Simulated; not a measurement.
# C2H7AlO: energies of removing a hydrogen from a Python script

A script is to give energies of removing a hydrogen; the system is C2H7AlO. SMILES: C[CH](O)[AlH2].

Computed with an electronic-structure code through its Python package. Level of theory: PBE+D4/def2-TZVPP.

### 1 The system

Bond lengths: C1–C2 1.464 Å, C2–O3 1.373 Å, C2–Al4 2.040 Å, C1–H5 1.161 Å, C1–H6 1.141 Å, C1–H7 1.134 Å, C2–H8 1.070 Å, O3–H9 1.022 Å, Al4–H10 1.530 Å, Al4–H11 1.615 Å. Angles (14 of 16 angles, heavy atoms first): C1–C2–O3 109.0°, C1–C2–Al4 110.9°, O3–C2–Al4 107.2°, C1–C2–H8 111.6°, O3–C2–H8 109.7°, Al4–C2–H8 108.2°, C2–C1–H5 111.7°, C2–C1–H6 113.2°, C2–C1–H7 113.8°, C2–O3–H9 110.7°, C2–Al4–H10 120.3°, C2–Al4–H11 115.6°, H5–C1–H6 104.5°, H5–C1–H7 106.8°.

Input file c2h7alo.xyz:

```xyz
11

C    -0.76820    0.93790    0.17740
C    -0.08740   -0.34420    0.36850
O     0.80540   -0.22700    1.40510
Al    0.97920   -0.85510   -1.29340
H    -1.53980    0.88950   -0.68930
H    -1.37760    1.26340    1.08560
H    -0.06750    1.79920   -0.05400
H    -0.78110   -1.13230    0.57650
H     0.31900   -0.24680    2.30420
H     2.04400    0.09280   -1.85020
H     0.53930   -2.23430   -2.00970
```

### 2 The script

Contents of bde.py:

```python
import dft as az


def single_point(molecule, charge=0, unpaired=0):
    calc = (
        molecule.calculation()
        .basis(gaussian='def2-TZVPP')
        .functional('pbe', dispersion='d4')
    )
    if charge:
        calc = calc.charge(charge)
    if unpaired:
        calc = calc.spin('collinear', total=unpaired)
    report = calc.run(threads=1).report
    if report['published_state_doubts']:
        print('  doubts:', report['published_state_doubts'])
    return report['free_energy_ev']

def without(molecule, index):
    rest = az.Crystal.molecule()
    for i, site in enumerate(molecule.cartesian_sites):
        if i != index:
            rest = rest.atom(site.symbol, site.position_ang)
    return rest


def main() -> None:
    mol = az.Crystal.molecule_from_extxyz('c2h7alo.xyz')

    whole = single_point(mol, 0)
    hydrogen = single_point(az.Crystal.molecule().atom('H', (0, 0, 0)), 0, 1)
    print(f'E(molecule) = {whole:.5f} eV, E(H) = {hydrogen:.5f} eV')
    for index in [6, 7, 8]:
        radical = single_point(without(mol, index), 0, 1)
        print(f'H{index}: homolysis {96.485332 * (radical + hydrogen - whole):.1f} kJ/mol')


if __name__ == '__main__':
    main()
```

### 3 The calls as engine input

The package turns the script's settings into the engine's input (first run):

```yaml
crystal:
  periodic: [false, false, false]
  atoms:
    - { symbol: C, position_ang: [-0.7682, 0.9379, 0.1774] }
    - { symbol: C, position_ang: [-0.0874, -0.3442, 0.3685] }
    - { symbol: O, position_ang: [0.8054, -0.227, 1.4051] }
    - { symbol: Al, position_ang: [0.9792, -0.8551, -1.2934] }
    - { symbol: H, position_ang: [-1.5398, 0.8895, -0.6893] }
    - { symbol: H, position_ang: [-1.3776, 1.2634, 1.0856] }
    - { symbol: H, position_ang: [-0.0675, 1.7992, -0.054] }
    - { symbol: H, position_ang: [-0.7811, -1.1323, 0.5765] }
    - { symbol: H, position_ang: [0.319, -0.2468, 2.3042] }
    - { symbol: H, position_ang: [2.044, 0.0928, -1.8502] }
    - { symbol: H, position_ang: [0.5393, -2.2343, -2.0097] }
basis:
  gaussian:
    orbitals: def2-TZVPP
hamiltonian:
  xc: pbe
  dispersion: d4
```

### 4 The run

Command:

```console
$ python bde.py
```

Standard output:

```text
E(molecule) = -10823.81941 eV, E(H) = -13.59523 eV
H6: homolysis 459.2 kJ/mol
H7: homolysis 403.9 kJ/mol
H8: homolysis 365.1 kJ/mol
```

Run time: 40 s. Hardware: 1 thread of Arm Neoverse V1, shared host; peak memory 0.35 GiB.

### 5 What changed from run to run

The engine's inputs for some of the other runs:

Run 2, against run 1:

```diff
@@ -4,11 +4 @@
-    - { symbol: C, position_ang: [-0.7682, 0.9379, 0.1774] }
-    - { symbol: C, position_ang: [-0.0874, -0.3442, 0.3685] }
-    - { symbol: O, position_ang: [0.8054, -0.227, 1.4051] }
-    - { symbol: Al, position_ang: [0.9792, -0.8551, -1.2934] }
-    - { symbol: H, position_ang: [-1.5398, 0.8895, -0.6893] }
-    - { symbol: H, position_ang: [-1.3776, 1.2634, 1.0856] }
-    - { symbol: H, position_ang: [-0.0675, 1.7992, -0.054] }
-    - { symbol: H, position_ang: [-0.7811, -1.1323, 0.5765] }
-    - { symbol: H, position_ang: [0.319, -0.2468, 2.3042] }
-    - { symbol: H, position_ang: [2.044, 0.0928, -1.8502] }
-    - { symbol: H, position_ang: [0.5393, -2.2343, -2.0097] }
+    - { symbol: H, position_ang: [0.0, 0.0, 0.0] }
@@ -20,0 +11,3 @@
+magnetization:
+  spin_polarized: true
+  initial_magnetization: 1.0
```

Run 4, against run 1:

```diff
@@ -11 +10,0 @@
-    - { symbol: H, position_ang: [-0.7811, -1.1323, 0.5765] }
@@ -20,0 +20,3 @@
+magnetization:
+  spin_polarized: true
+  initial_magnetization: 1.0
```

Run 5, against run 1:

```diff
@@ -12 +11,0 @@
-    - { symbol: H, position_ang: [0.319, -0.2468, 2.3042] }
@@ -20,0 +20,3 @@
+magnetization:
+  spin_polarized: true
+  initial_magnetization: 1.0
```

### 6 What the script built

Run 5 starts from these 10 atoms:

```xyz
10

C    -0.768    0.938    0.177
C    -0.087   -0.344    0.368
O     0.805   -0.227    1.405
Al    0.979   -0.855   -1.293
H    -1.540    0.889   -0.689
H    -1.378    1.263    1.086
H    -0.068    1.799   -0.054
H    -0.781   -1.132    0.577
H     2.044    0.093   -1.850
H     0.539   -2.234   -2.010
```

### 7 The engine's runs

The 5 runs, in the order started:

```csv
run,system,unpaired or total moment,energy (eV),<S²>,SCF cycles,CPU time (s)
1,C2H7AlO,not set,-10823.8194,0.00,19,5.8
2,H,1,-13.5952,0.75,8,0.05
3,C2H6AlO,1,-10805.4648,0.75,22,9.7
4,C2H6AlO,1,-10806.0376,0.75,22,9.5
5,C2H6AlO,1,-10806.4399,0.75,32,14
```

Totals carry meaning only in balanced differences at one level of theory.

### 8 Outcome

```
                                              quantity                              value
weakest bond to hydrogen among those tried (homolysis)  H8 (counted from 0), 365.1 kJ/mol
                                         runs compared                                  5
```

The fragments aren't relaxed and zero-point energy is left out, so these aren't bond dissociation enthalpies. All 5 runs converged (8 to 32 cycles). The geometry is a force-field or estimated start, not a minimum of this method, and the basis set is short of its limit. All parts are taken at fixed geometry, without zero-point energy.
